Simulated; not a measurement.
# GeSe: the cost of one run

Computed with an electronic-structure code (DFT LDA, scalar-relativistic, plane waves, PAW, unless a step's input says otherwise).

### 1 The system as given

The structure is cubic, space group Fm-3m (No. 225). The conventional cell has a = 5.420 Å, b = 5.420 Å, c = 5.420 Å, α = 90.00°, β = 90.00°, γ = 90.00°. Around Ge (site symmetry m-3m) lie 6 Se at 2.71 Å. Se (site symmetry m-3m) has 6 Ge at 2.71 Å as nearest neighbours.

As a file:

```
Ge Se
1.0
     0.00000    2.71000    2.71000
     2.71000    0.00000    2.71000
     2.71000    2.71000    0.00000
Ge Se
1 1
Direct
  0.00000 0.00000 0.00000
  0.50000 0.50000 0.50000
```

The cell was made up by rule, so the compound may not exist in this form.

This is a trial structure, the rocksalt prototype, and another one may lie lower.

### 2 Coarse point 1 of the search for the rest volume

input.yaml reads:

```yaml
crystal:
  lattice:
    - [0.0, 2.71, 2.71]
    - [2.71, 0.0, 2.71]
    - [2.71, 2.71, 0.0]
  atoms:
    - { symbol: Ge, position: [0.0, 0.0, 0.0] }
    - { symbol: Se, position: [0.5, 0.5, 0.5] }
basis:
  ecutwfc: 420
kpoints:
  mp_grid: { grid: [6, 6, 6] }
hamiltonian:
  xc: lda
scf:
  occupations: { method: gaussian, width: 0.05 }
output:
  forces: true
  stress: true
  eigenvalues: true
```

Launch:

```bash
> dft run input.yaml --threads 1 --pin off --max-ram 1228MiB --backend cpu --events-out ev --progress --plain --runs-dir out
```

**Question.** How long does this run take on 1 thread of Arm Neoverse N1, shared host, and how much memory does it need?

About 2 s, with a peak of 0.28 GiB.
